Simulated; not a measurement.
# RbZnOs3: from a guess to a relaxed structure, part 4 of 4

The task: take a trial cell of RbZnOs3 to zero force and stress.

DFT PBE, scalar-relativistic, plane waves, PAW. Earlier steps stand in the parts before.

## (5) Final relaxation

The end of the coarse run is made exact in the group found at a tolerance of 0.06 Å and reduced to its primitive cell.

Contents of input.yaml:

```yaml
crystal:
  lattice:
    - [2.8158706152, 0.0, 0.0]
    - [-1.4079353076, 2.4386154865, 0.0]
    - [0.0, 0.0, 12.6961423774]
  atoms:
    - { symbol: Rb, position: [0.3333333333, 0.6666666667, 0.2557158502] }
    - { symbol: Zn, position: [0.6666666667, 0.3333333333, 0.5075861438] }
    - { symbol: Os, position: [0.0, 0.0, 0.0140847392] }
    - { symbol: Os, position: [0.0, 0.0, 0.6834349719] }
    - { symbol: Os, position: [0.6666666667, 0.3333333333, 0.848290585] }
basis:
  ecutwfc: 420
kpoints:
  mp_grid: { grid: [18, 18, 4] }
hamiltonian:
  xc: pbe
scf:
  occupations: { method: gaussian, width: 0.1 }
output:
  forces: true
  stress: true
  eigenvalues: true
relax:
  adjacent_minimum: "off"
  f_tol: 0.01
  max_steps: 80
  cell: { stress_tol: 0.05 }
```

Started as:

```
> dft run input.yaml --threads 1 --pin off --max-ram 2560MiB --backend cpu --events-out ev --progress --plain --runs-dir out
```

The log of the run:

```text
Warning: RAYON_NUM_THREADS=1 ignored (pool sized by the plan → 1); use --threads N
Engine: dft, aarch64-unknown-linux-gnu
Pseudopotentials: kind: paw
Pseudopotential: Rb, paw, valence charge 9, recommended cutoff 420 eV (normal), Rb.paw
Pseudopotential: Zn, paw, valence charge 12, recommended cutoff 420 eV (normal), Zn.paw
Pseudopotential: Os, paw, valence charge 16, recommended cutoff 420 eV (normal), Os.paw
Functional definition: PBE
  parameter kappa = 0.804
  parameter beta = 0.06672455060314922
  exchange = pbe_x(kappa = kappa, mu = beta*pi^2/3)
  correlation = pbe_c(beta = beta)
Crystal: 5 atoms, lattice volume = 87.182 Å³
Basis set: ecut = 420 eV, 1735 PW (Γ), exchange–correlation on 40×40×180 points (8 copies of the dense FFT grid, shifted against one another)
Bands: 42, of which v1, the nominal top of the filled ones, is band 35 counted from 1 (34 counted from 0)
Symmetry: 6 space group operations
Space group: P3m1 (ITA 156), of the structure as read, at distance tolerance 4.4e-5 Å
k-points: 138 of 1296 (time reversal used)
Non-local potential: Rb, projectors of the file, l = 0: 3, l = 1: 2, l = 2: 2
Non-local potential: Zn, projectors of the file, l = 0: 2, l = 1: 2, l = 2: 3, l = 3: 1
Non-local potential: Os, projectors of the file, l = 0: 3, l = 1: 2, l = 2: 2, l = 3: 1
PAW form: soft (Blöchl's): semilocal exchange-correlation on the pseudo side does not see the compensation charge
PAW one-centre angular grid: Rb, 110 points (default); XC on 64 Gauss nodes
PAW one-centre angular grid: Zn, 590 points (default); XC on 64 Gauss nodes
PAW one-centre angular grid: Os, 590 points (default); XC on 64 Gauss nodes
Initial density: superposition of atomic densities (neutral atoms: chi_scale 0, normalization atom), corrected by the library's trained network
Initial wavefunctions: pseudopotential atomic-orbital guess
Functional: x = pbe(κ = 0.804, μ = 0.2195149727645171), c = pbe(β = 0.06672455060314922)
SCF iter   1: F=—  HF=-40737.000235 eV  |F-HF|=—  |Δ(HF+E_count)|=         —  Δρ=2.05e-2  dr2=6.32e0  ethr=1.77e-3  ⟨swp⟩=6.7  Hψ=24097  notcnv=0
preconditioner: auto → Kerker (q_TF=auto, 2.624 Å⁻¹)  [metal: Δε(μ)=0.007 eV  Ē_g=7.707 eV  σ=0.100 eV  W_gap=0.04  n_scr=28 (ndim 8)  ℏωp=26.1 eV  f_vac=0.000  D(μ)=3.98/eV (n_scr^D=40)]
SCF iter   2: F=—  HF=-40736.823770 eV  |F-HF|=—  |Δ(HF+E_count)|=   1.76e-1  Δρ=1.10e-2  dr2=2.23e0  ethr=1.77e-3  ⟨swp⟩=1.0  Hψ=6900  notcnv=0
SCF iter   3: F=—  HF=-40736.735855 eV  |F-HF|=—  |Δ(HF+E_count)|=   8.79e-2  Δρ=3.33e-3  dr2=2.73e-2  ethr=1.77e-3  ⟨swp⟩=2.0  Hψ=6843  notcnv=0  defer=7
SCF iter   4: F=—  HF=-40736.734191 eV  |F-HF|=—  |Δ(HF+E_count)|=   1.66e-3  Δρ=3.08e-3  dr2=1.10e-2  ethr=3.96e-5  ⟨swp⟩=2.0  Hψ=8124  notcnv=0  defer=66
SCF iter   5: F=—  HF=-40736.731082 eV  |F-HF|=—  |Δ(HF+E_count)|=   3.11e-3  Δρ=6.40e-4  dr2=1.15e-3  ethr=1.59e-5  ⟨swp⟩=2.0  Hψ=7790  notcnv=0  defer=188
SCF iter   6: F=—  HF=-40736.731070 eV  |F-HF|=—  |Δ(HF+E_count)|=   1.19e-5  Δρ=2.40e-4  dr2=1.57e-4  ethr=1.66e-6  ⟨swp⟩=1.8  Hψ=5823  notcnv=0  defer=188
SCF iter   7: F=—  HF=-40736.731076 eV  |F-HF|=—  |Δ(HF+E_count)|=   6.27e-6  Δρ=7.49e-5  dr2=2.93e-5  ethr=2.28e-7  ⟨swp⟩=1.7  Hψ=6283  notcnv=0  defer=188
SCF iter   8: F=—  HF=-40736.731087 eV  |F-HF|=—  |Δ(HF+E_count)|=   1.14e-5  Δρ=2.30e-5  dr2=1.16e-6  ethr=4.24e-8  ⟨swp⟩=2.0  Hψ=7161  notcnv=0  defer=188
SCF iter   9: F=—  HF=-40736.731087 eV  |F-HF|=—  |Δ(HF+E_count)|=   2.41e-8  Δρ=7.77e-6  dr2=2.19e-7  ethr=1.68e-9  ⟨swp⟩=2.0  Hψ=7781  notcnv=0  defer=188
SCF iter  10: F=-40736.731087 eV  HF=-40736.731087 eV  |F-HF|=1.38e-8  |Δ(HF+E_count)|=   1.80e-8  Δρ=1.85e-6  dr2=1.62e-8  ethr=1.45e-10  ⟨swp⟩=10.2  Hψ=21640  notcnv=0
SCF 1 converged in 10 iterations: F = -40736.731087 eV  dr2 = 1.62e-8
relax step   1: F+E_penalty+E_count = -40736.73108742 eV  Δ(F+E_penalty+E_count) = +0.000e0 eV  max|allowed force component| = 1.324e-1 eV/Å  Δτ_max = 0.0000 Å  P = -0.067 GPa  Ω = 87.182 Å³  (10 SCF iters, dr2 threshold 1.00e-7 eV, accepted)
Crystal: 5 atoms, lattice volume = 88.121 Å³
Basis set: ecut = 420 eV, 1759 PW (Γ), exchange–correlation on 40×40×180 points (8 copies of the dense FFT grid, shifted against one another)
Initial density: handed on by an earlier stage of this run
Initial wavefunctions: those handed on with the density
iter 1 solved again at ethr=1.08e-3 eV; its pass at ethr=3.10e-3 eV (dr2=7.44e-1 eV) is discarded
SCF iter   1: F=—  HF=-40736.748252 eV  |F-HF|=—  |Δ(HF+E_count)|=         —  Δρ=7.98e-3  dr2=6.96e-1  ethr=1.08e-3  ⟨swp⟩=1.0  Hψ=25230  notcnv=0
preconditioner: auto → Kerker (q_TF=auto, 2.619 Å⁻¹)  [metal: Δε(μ)=0.003 eV  Ē_g=7.767 eV  σ=0.100 eV  W_gap=0.01  n_scr=28 (ndim 8)  ℏωp=25.9 eV  f_vac=0.000  D(μ)=4.74/eV (n_scr^D=54)]
SCF iter   2: F=—  HF=-40736.733043 eV  |F-HF|=—  |Δ(HF+E_count)|=   1.52e-2  Δρ=4.17e-3  dr2=2.71e-1  ethr=1.01e-3  ⟨swp⟩=1.0  Hψ=5796  notcnv=0
SCF iter   3: F=—  HF=-40736.723919 eV  |F-HF|=—  |Δ(HF+E_count)|=   9.12e-3  Δρ=1.12e-3  dr2=9.99e-3  ethr=3.93e-4  ⟨swp⟩=1.0  Hψ=5796  notcnv=0
SCF iter   4: F=—  HF=-40736.723679 eV  |F-HF|=—  |Δ(HF+E_count)|=   2.39e-4  Δρ=1.28e-3  dr2=1.24e-3  ethr=1.45e-5  ⟨swp⟩=2.0  Hψ=6678  notcnv=0
SCF iter   5: F=—  HF=-40736.723108 eV  |F-HF|=—  |Δ(HF+E_count)|=   5.72e-4  Δρ=2.70e-4  dr2=8.44e-5  ethr=1.80e-6  ⟨swp⟩=2.0  Hψ=7849  notcnv=0
SCF iter   6: F=—  HF=-40736.723102 eV  |F-HF|=—  |Δ(HF+E_count)|=   5.25e-6  Δρ=6.47e-5  dr2=7.58e-6  ethr=1.22e-7  ⟨swp⟩=2.2  Hψ=8516  notcnv=0
SCF iter   7: F=—  HF=-40736.723103 eV  |F-HF|=—  |Δ(HF+E_count)|=   3.86e-7  Δρ=1.78e-5  dr2=1.07e-6  ethr=1.10e-8  ⟨swp⟩=2.0  Hψ=6713  notcnv=0
SCF iter   8: F=-40736.723103 eV  HF=-40736.723103 eV  |F-HF|=4.31e-8  |Δ(HF+E_count)|=   6.72e-8  Δρ=4.00e-6  dr2=5.47e-8  ethr=7.25e-10  ⟨swp⟩=7.5  Hψ=22063  notcnv=0
SCF 2 converged in 8 iterations: F = -40736.723103 eV  dr2 = 5.47e-8
relax step   2: F+E_penalty+E_count = -40736.72310281 eV  Δ(F+E_penalty+E_count) = +7.985e-3 eV  max|allowed force component| = 2.939e-1 eV/Å  Δτ_max = 0.0541 Å  P = -0.222 GPa  Ω = 88.121 Å³  energy of the carried Pulay correction = -3.506e-4 eV  (8 SCF iters, dr2 threshold 5.00e-7 eV, rejected (line search))
Crystal: 5 atoms, lattice volume = 87.465 Å³
iter 1 solved again at ethr=1.06e-3 eV; its pass at ethr=3.10e-3 eV (dr2=7.29e-1 eV) is discarded
SCF iter   1: F=—  HF=-40736.756237 eV  |F-HF|=—  |Δ(HF+E_count)|=         —  Δρ=8.03e-3  dr2=7.54e-1  ethr=1.06e-3  ⟨swp⟩=1.0  Hψ=21894  notcnv=0
preconditioner: auto → Kerker (q_TF=auto, 2.623 Å⁻¹)  [metal: Δε(μ)=0.007 eV  Ē_g=7.729 eV  σ=0.100 eV  W_gap=0.04  n_scr=28 (ndim 8)  ℏωp=26.0 eV  f_vac=0.000  D(μ)=4.24/eV (n_scr^D=40)]
SCF iter   2: F=—  HF=-40736.742068 eV  |F-HF|=—  |Δ(HF+E_count)|=   1.42e-2  Δρ=4.22e-3  dr2=2.77e-1  ethr=1.06e-3  ⟨swp⟩=1.0  Hψ=5796  notcnv=0
SCF iter   3: F=—  HF=-40736.733608 eV  |F-HF|=—  |Δ(HF+E_count)|=   8.46e-3  Δρ=1.03e-3  dr2=7.92e-3  ethr=4.02e-4  ⟨swp⟩=1.0  Hψ=5796  notcnv=0
SCF iter   4: F=—  HF=-40736.733430 eV  |F-HF|=—  |Δ(HF+E_count)|=   1.78e-4  Δρ=1.18e-3  dr2=9.90e-4  ethr=1.15e-5  ⟨swp⟩=2.0  Hψ=6758  notcnv=0
SCF iter   5: F=—  HF=-40736.732931 eV  |F-HF|=—  |Δ(HF+E_count)|=   4.99e-4  Δρ=2.45e-4  dr2=9.89e-5  ethr=1.44e-6  ⟨swp⟩=2.0  Hψ=8002  notcnv=0
SCF iter   6: F=—  HF=-40736.732939 eV  |F-HF|=—  |Δ(HF+E_count)|=   7.88e-6  Δρ=5.95e-5  dr2=1.37e-5  ethr=1.43e-7  ⟨swp⟩=1.6  Hψ=6403  notcnv=0
SCF iter   7: F=—  HF=-40736.732942 eV  |F-HF|=—  |Δ(HF+E_count)|=   3.35e-6  Δρ=1.94e-5  dr2=1.47e-6  ethr=1.98e-8  ⟨swp⟩=1.0  Hψ=5596  notcnv=0
SCF iter   8: F=—  HF=-40736.732947 eV  |F-HF|=—  |Δ(HF+E_count)|=   4.34e-6  Δρ=3.97e-6  dr2=8.89e-8  ethr=2.13e-9  ⟨swp⟩=2.2  Hψ=7747  notcnv=0
SCF iter   9: F=—  HF=-40736.732947 eV  |F-HF|=—  |Δ(HF+E_count)|=   1.06e-9  Δρ=1.56e-6  dr2=1.12e-8  ethr=1.29e-10  ⟨swp⟩=2.0  Hψ=6280  notcnv=0
SCF iter  10: F=—  HF=-40736.732947 eV  |F-HF|=—  |Δ(HF+E_count)|=  7.64e-10  Δρ=4.57e-7  dr2=4.40e-10  ethr=1.62e-11  ⟨swp⟩=1.8  Hψ=6283  notcnv=0
SCF iter  11: F=—  HF=-40736.732947 eV  |F-HF|=—  |Δ(HF+E_count)|=  1.02e-10  Δρ=2.07e-7  dr2=6.21e-11  ethr=1.00e-12  ⟨swp⟩=8.2  Hψ=24353  notcnv=0
SCF iter  12: F=-40736.732947 eV  HF=-40736.732947 eV  |F-HF|=7.28e-12  |Δ(HF+E_count)|=  1.46e-11  Δρ=5.00e-8  dr2=3.89e-12  ethr=1.00e-12  ⟨swp⟩=4.0  Hψ=17646  notcnv=0
SCF 3 converged in 12 iterations: F = -40736.732947 eV  dr2 = 3.89e-12
relax step   3: F+E_penalty+E_count = -40736.73294672 eV  Δ(F+E_penalty+E_count) = -1.859e-3 eV  max|allowed force component| = 6.480e-2 eV/Å  Δτ_max = 0.0207 Å  P = -0.014 GPa  Ω = 87.465 Å³  energy of the carried Pulay correction = -1.059e-4 eV  (12 SCF iters, accepted)
Crystal: 5 atoms, lattice volume = 87.372 Å³
iter 1 solved again at ethr=2.11e-5 eV; its pass at ethr=3.10e-3 eV (dr2=1.46e-2 eV) is discarded
SCF iter   1: F=—  HF=-40736.733899 eV  |F-HF|=—  |Δ(HF+E_count)|=         —  Δρ=1.05e-3  dr2=1.49e-2  ethr=2.11e-5  ⟨swp⟩=1.3  Hψ=19728  notcnv=0
preconditioner: auto → Kerker (q_TF=auto, 2.623 Å⁻¹)  [metal: Δε(μ)=0.002 eV  Ē_g=7.758 eV  σ=0.100 eV  W_gap=0.01  n_scr=28 (ndim 8)  ℏωp=26.0 eV  f_vac=0.000  D(μ)=4.63/eV (n_scr^D=54)]
SCF iter   2: F=—  HF=-40736.733564 eV  |F-HF|=—  |Δ(HF+E_count)|=   3.35e-4  Δρ=5.68e-4  dr2=5.88e-3  ethr=2.11e-5  ⟨swp⟩=1.0  Hψ=5796  notcnv=0
SCF iter   3: F=—  HF=-40736.733317 eV  |F-HF|=—  |Δ(HF+E_count)|=   2.46e-4  Δρ=1.61e-4  dr2=2.02e-4  ethr=8.52e-6  ⟨swp⟩=1.0  Hψ=5796  notcnv=0
SCF iter   4: F=—  HF=-40736.733320 eV  |F-HF|=—  |Δ(HF+E_count)|=   2.45e-6  Δρ=1.87e-4  dr2=2.06e-5  ethr=2.93e-7  ⟨swp⟩=2.0  Hψ=6919  notcnv=0
SCF iter   5: F=—  HF=-40736.733308 eV  |F-HF|=—  |Δ(HF+E_count)|=   1.20e-5  Δρ=3.85e-5  dr2=2.73e-6  ethr=2.99e-8  ⟨swp⟩=2.0  Hψ=7710  notcnv=0
SCF iter   6: F=-40736.733308 eV  HF=-40736.733308 eV  |F-HF|=1.33e-7  |Δ(HF+E_count)|=   5.10e-8  Δρ=1.03e-5  dr2=2.39e-7  ethr=3.80e-10  ⟨swp⟩=3.8  Hψ=22360  notcnv=0
SCF 4 converged in 6 iterations: F = -40736.733308 eV  dr2 = 2.39e-7
relax step   4: F+E_penalty+E_count = -40736.73330757 eV  Δ(F+E_penalty+E_count) = -3.609e-4 eV  max|allowed force component| = 2.566e-2 eV/Å  Δτ_max = 0.0068 Å  P = +0.004 GPa  Ω = 87.372 Å³  energy of the carried Pulay correction = -7.115e-5 eV  (6 SCF iters, dr2 threshold 2.62e-7 eV, accepted)
Crystal: 5 atoms, lattice volume = 87.327 Å³
iter 1 solved again at ethr=9.26e-6 eV; its pass at ethr=3.10e-3 eV (dr2=6.39e-3 eV) is discarded
SCF iter   1: F=—  HF=-40736.733630 eV  |F-HF|=—  |Δ(HF+E_count)|=         —  Δρ=6.97e-4  dr2=6.47e-3  ethr=9.26e-6  ⟨swp⟩=1.4  Hψ=19430  notcnv=0
preconditioner: auto → Kerker (q_TF=auto, 2.623 Å⁻¹)  [metal: Δε(μ)=0.002 eV  Ē_g=7.757 eV  σ=0.100 eV  W_gap=0.01  n_scr=28 (ndim 8)  ℏωp=26.1 eV  f_vac=0.000  D(μ)=4.62/eV (n_scr^D=54)]
SCF iter   2: F=—  HF=-40736.733488 eV  |F-HF|=—  |Δ(HF+E_count)|=   1.42e-4  Δρ=3.72e-4  dr2=2.52e-3  ethr=9.26e-6  ⟨swp⟩=1.0  Hψ=5796  notcnv=0
SCF iter   3: F=—  HF=-40736.733387 eV  |F-HF|=—  |Δ(HF+E_count)|=   1.01e-4  Δρ=1.13e-4  dr2=9.15e-5  ethr=3.65e-6  ⟨swp⟩=1.0  Hψ=5796  notcnv=0
SCF iter   4: F=—  HF=-40736.733395 eV  |F-HF|=—  |Δ(HF+E_count)|=   7.88e-6  Δρ=1.30e-4  dr2=1.05e-5  ethr=1.33e-7  ⟨swp⟩=2.0  Hψ=6877  notcnv=0
SCF iter   5: F=—  HF=-40736.733377 eV  |F-HF|=—  |Δ(HF+E_count)|=   1.73e-5  Δρ=2.58e-5  dr2=1.15e-6  ethr=1.53e-8  ⟨swp⟩=2.0  Hψ=7692  notcnv=0
SCF iter   6: F=—  HF=-40736.733377 eV  |F-HF|=—  |Δ(HF+E_count)|=   1.39e-8  Δρ=6.36e-6  dr2=8.82e-8  ethr=1.66e-9  ⟨swp⟩=2.2  Hψ=7875  notcnv=0
SCF iter   7: F=-40736.733377 eV  HF=-40736.733377 eV  |F-HF|=5.73e-9  |Δ(HF+E_count)|=   1.74e-9  Δρ=1.92e-6  dr2=9.84e-9  ethr=5.96e-11  ⟨swp⟩=4.2  Hψ=18952  notcnv=0
SCF 5 converged in 7 iterations: F = -40736.733377 eV  dr2 = 9.84e-9
relax step   5: F+E_penalty+E_count = -40736.73337726 eV  Δ(F+E_penalty+E_count) = -6.968e-5 eV  max|allowed force component| = 7.069e-4 eV/Å  Δτ_max = 0.0043 Å  P = +0.000 GPa  Ω = 87.327 Å³  energy of the carried Pulay correction = -5.447e-5 eV  (7 SCF iters, dr2 threshold 4.11e-8 eV, accepted)
Initial wavefunctions: pseudopotential atomic-orbital guess (no wavefunctions were taken with the density)
iter 1 solved again at ethr=2.19e-5 eV; its pass at ethr=3.10e-3 eV (dr2=1.51e-2 eV) is discarded
SCF iter   1: F=—  HF=-40736.733389 eV  |F-HF|=—  |Δ(HF+E_count)|=         —  Δρ=5.99e-5  dr2=2.42e-7  ethr=2.19e-5  ⟨swp⟩=2.0  Hψ=32602  notcnv=0
eigensolver tolerance schedule: the retry pair's looser diagonalisation over-reported the residual by 62357.63 of it (diagonalisation noise at an unbounded share of the residual, at the tolerance the schedule requests for it); recorded, not acted on — ethr = c·dr2/N_el stays at c = 1.0e-1
preconditioner: auto → Kerker (q_TF=auto, 2.623 Å⁻¹)  [metal: Δε(μ)=0.003 eV  Ē_g=7.755 eV  σ=0.100 eV  W_gap=0.02  n_scr=28 (ndim 8)  ℏωp=26.1 eV  f_vac=0.000  D(μ)=4.59/eV (n_scr^D=54)]
SCF iter   2: F=—  HF=-40736.733432 eV  |F-HF|=—  |Δ(HF+E_count)|=   4.24e-5  Δρ=3.02e-5  dr2=3.13e-8  ethr=3.51e-10  ⟨swp⟩=4.1  Hψ=18355  notcnv=0
SCF iter   3: F=—  HF=-40736.733434 eV  |F-HF|=—  |Δ(HF+E_count)|=   2.55e-6  Δρ=1.42e-5  dr2=9.55e-9  ethr=4.53e-11  ⟨swp⟩=1.1  Hψ=5804  notcnv=0
SCF iter   4: F=—  HF=-40736.733435 eV  |F-HF|=—  |Δ(HF+E_count)|=   7.05e-7  Δρ=5.83e-7  dr2=7.55e-10  ethr=1.38e-11  ⟨swp⟩=2.0  Hψ=6472  notcnv=0
SCF iter   5: F=—  HF=-40736.733435 eV  |F-HF|=—  |Δ(HF+E_count)|=  1.53e-10  Δρ=6.18e-7  dr2=4.49e-10  ethr=1.09e-12  ⟨swp⟩=2.0  Hψ=7326  notcnv=0
SCF iter   6: F=-40736.733435 eV  HF=-40736.733435 eV  |F-HF|=2.18e-11  |Δ(HF+E_count)|=  1.89e-10  Δρ=1.89e-7  dr2=4.52e-11  ethr=1.00e-12  ⟨swp⟩=4.2  Hψ=22060  notcnv=0
SCF 6 converged in 6 iterations: F = -40736.733435 eV  dr2 = 4.52e-11
relax step   6: F+E_penalty+E_count = -40736.73343499 eV  Δ(F+E_penalty+E_count) = -5.774e-5 eV  max|allowed force component| = 7.234e-4 eV/Å  Δτ_max = 0.0000 Å  P = -0.000 GPa  Ω = 87.327 Å³  stress off target by 1.16e-3 GPa  SCF on the basis re-selected at this cell (its energy is not comparable with the rows above)  (6 SCF iters)
basis re-selected at this cell: Δ(F+E_penalty+E_count) = -5.774e-5 eV, ΔP = -0.000 GPa vs the last step (what re-selecting the basis moved, of the pressure what is left beyond the Pulay correction that the steps carried, after the strain that the cell walked since its last selection, with what the two solves' SCF thresholds leave and, on support functions, any second-order correction that the steps lacked; it is no measure of the basis error at this ecutwfc). This SCF's stress stands 1.16e-3 GPa from its target on what of the cell is left free (relax.cell.stress_tol is 5.00e-2 GPa) and its largest allowed force component is 7.23e-4 eV/Å (relax.f_tol is 1.00e-2 eV/Å): within both
SCF converged after 6 iterations
Free energy (F): -40736.733435 eV
Harris-Foulkes:  -40736.733435 eV  (|F-HF|=2.18e-11)
Internal energy: -40736.710484 eV  (E = F + TS)
E sigma→0 (E₀):  -40736.721960 eV
Entropy (-TS):   -0.022951 eV (-4.590 meV/atom)
Fermi energy:    17.419725 eV
--- Per-component energies (eV) ---
  E_band       = -443.958277
  E_kinetic    = 2010.707011
  E_local      = -10699.646304  (includes V_loc(G=0)·N_el)
  E_nonlocal   = 777.847213
  E_hartree    = 4782.627156
  E_xc         = -1068.198061
  E_vxc        = -1041.506585  (∫ρ·V_xc dr)
  E_paw        = -31477.745477  (= ΣΔE_a)
  E_vpaw       = -1056.613985  (= ΣTr[D̂ρ^β])
  E_aug_tail   = -0.000571  (compensation charges beyond the density's cutoff)
  E_ewald      = -5062.301452
  E_smearing   = -0.022951  (= −TS)
  E_closure    = 0.000000  (closes the sum)
  Σ components = -40736.733435   (vs F -40736.733435, Δ=0.00e0)
--- Forces (eV/Å), atoms counted from 1 ---
  atom   1  Rb     0.00000000    -0.00000000     0.00005116
  atom   2  Zn     0.00000000    -0.00000000    -0.00015125
  atom   3  Os    -0.00000000     0.00000000    -0.00002841
  atom   4  Os    -0.00000000     0.00000000    -0.00059095
  atom   5  Os     0.00000000    -0.00000000     0.00072443
  max |Σ_I F_I| component: 4.98e-6 eV/Å
--- Stress (GPa, compression-positive) ---
        0.000490       0.000000      -0.000000
        0.000000       0.000490      -0.000000
        0.000000      -0.000000      -0.001159
  P = ⅓ Tr σ = -0.0001 GPa (-0.001 kbar)
--- Band table (eV; the first three rows and the last of 138) ---
  k-point 0: bands = ["-69.1919", "-68.7974", "-68.6404", "-28.8797", "-28.3431", "-28.3431", "-28.1698", "-27.9404", "-27.9404", "-27.8617", "-27.7831", "-27.7831", "-13.4619", "2.8776", "6.2374", "6.2374", "7.5346", "9.0575", "9.7539", "10.3126", "10.3126", "10.3281", "10.6208", "10.6208", "11.2891", "14.3031", "14.3031", "14.4047", "14.6169", "14.6169", "15.2127", "15.4378", "15.4378", "16.0967", "16.7286", "16.7286", "16.9120", "18.3312", "18.3312", "19.0921", "19.0921", "19.4195"]
  k-point 1: bands = ["-69.1919", "-68.7974", "-68.6404", "-28.8797", "-28.3431", "-28.3431", "-28.1698", "-27.9404", "-27.9404", "-27.8616", "-27.7830", "-27.7830", "-13.4619", "2.8775", "6.2374", "6.2374", "7.5490", "9.0088", "9.7584", "10.3126", "10.3126", "10.3429", "10.6208", "10.6208", "11.3271", "14.3031", "14.3031", "14.5254", "14.6169", "14.6169", "15.2030", "15.4378", "15.4378", "15.5835", "16.7285", "16.7285", "17.3942", "18.3313", "18.3313", "19.0920", "19.0920", "19.4034"]
  k-point 2: bands = ["-69.1919", "-68.7974", "-68.6404", "-28.8797", "-28.3430", "-28.3430", "-28.1697", "-27.9404", "-27.9404", "-27.8617", "-27.7830", "-27.7830", "-13.4619", "2.8773", "6.2374", "6.2374", "7.5640", "8.9617", "9.7620", "10.3126", "10.3126", "10.3562", "10.6208", "10.6208", "11.3656", "14.3031", "14.3031", "14.6170", "14.6170", "14.8416", "14.9671", "15.2612", "15.4378", "15.4378", "16.7285", "16.7285", "17.7282", "18.3314", "18.3314", "19.0920", "19.0920", "19.3816"]
  k-point 137: bands = ["-69.1448", "-68.7577", "-68.6002", "-28.8112", "-28.7531", "-28.7148", "-28.3000", "-28.2699", "-28.1390", "-28.1166", "-28.0581", "-27.8985", "-11.6497", "1.6845", "1.6881", "4.6666", "10.1563", "10.1719", "10.3672", "10.3688", "10.4004", "11.8245", "12.1020", "12.7486", "12.8152", "12.8999", "14.0539", "14.5521", "14.5701", "14.9315", "15.0000", "16.5346", "17.1533", "17.7606", "18.0748", "18.6310", "19.0881", "19.5949", "20.2092", "20.6182", "21.0566", "22.4862"]
--- Relaxed structure (5 steps of the walk, 4 accepted, 1 SCFs on fresh bases) ---
  F+E_penalty+E_count = -40736.73343499 eV   max|allowed force component| = 7.234e-4 eV/Å   (the final SCF, on the basis selected at the relaxed cell)
  cell:  # Å, volume = 87.3275 Å³
    - [2.8208147117008195, 1.3364360049689217e-33, -3.109595042154441e-20]
    - [-1.4104073558504098, 2.4428971997017874, 7.773987605385634e-21]
    - [-1.4020481331213006e-19, -4.04736433537187e-20, 12.672756869160317]
  atoms:
    - { symbol: Rb, position: [0.33333333333333337, 0.6666666666666669, 0.25587154871729945] }
    - { symbol: Zn, position: [0.6666666666666667, 0.33333333333333337, 0.5088680589382242] }
    - { symbol: Os, position: [-3.3886703198146255e-17, -1.496869150690147e-17, 0.013224633458785426] }
    - { symbol: Os, position: [-3.3525130992240674e-17, -1.4865385162357023e-17, 0.6831110448654677] }
    - { symbol: Os, position: [0.6666666666666667, 0.33333333333333337, 0.848037004120223] }
```

Wall time 6.2 min (1 thread of Arm Neoverse V1, shared host); peak memory 0.62 GiB.

Step by step:

```csv
step,E - E(step 1) (eV/cell),largest force component (eV/Å),pressure (GPa),volume (Å³)
1,0.0000,0.1324,-0.07,87.18
2,0.0080,0.2939,-0.22,88.12
3,-0.0019,0.0648,-0.01,87.46
4,-0.0022,0.0257,0.00,87.37
5,-0.0023,0.0007,0.00,87.33
6,-0.0023,0.0007,0.00,87.33
```

Step 1 is the start. Step 6 repeats the geometry before it on a plane-wave basis chosen anew for that cell, so its energy need not be comparable with the rows above. Step 2 was tried and not accepted.

|  | before | after | change |
| --- | --- | --- | --- |
| a (Å) | 2.816 | 2.821 | +0.2 % |
| b (Å) | 2.816 | 2.821 | +0.2 % |
| c (Å) | 12.696 | 12.673 | -0.2 % |
| volume (Å³/atom) | 17.44 | 17.47 | +0.2 % |
| shortest distance (Å) | 2.650 | 2.650 | 0.0 % |
| space group (0.01 Å) | P3m1 | P3m1 | same |

Forces and stress were held to the start's 6 operations: a distortion of lower symmetry was not tested.

## (6) Summary of results

What follows sums up all 4 parts. Changes of volume or cell count from the first structure of part 1.

```
                              quantity                                                                        value
symmetry at the end (tolerance 0.05 Å)                                                   space group P3m1 (No. 156)
                     conventional cell  a = 2.821 Å, b = 2.821 Å, c = 12.673 Å, α = 90.00°, β = 90.00°, γ = 120.00°
                                volume                                                                17.47 Å³/atom
              energy over the elements                                                                +0.66 eV/atom
                       gap on the mesh                                                                 none (metal)
```

In words: The space group P3m1 (No. 156) is kept, and the volume per atom shrinks by 40.1 % from the first guess. With a positive formation energy it can't be a ground state. No finished test with a distortion of lower symmetry is shown, so the end may be a saddle point. Spin-orbit coupling is left out for Os. Other magnetic orders were not searched.
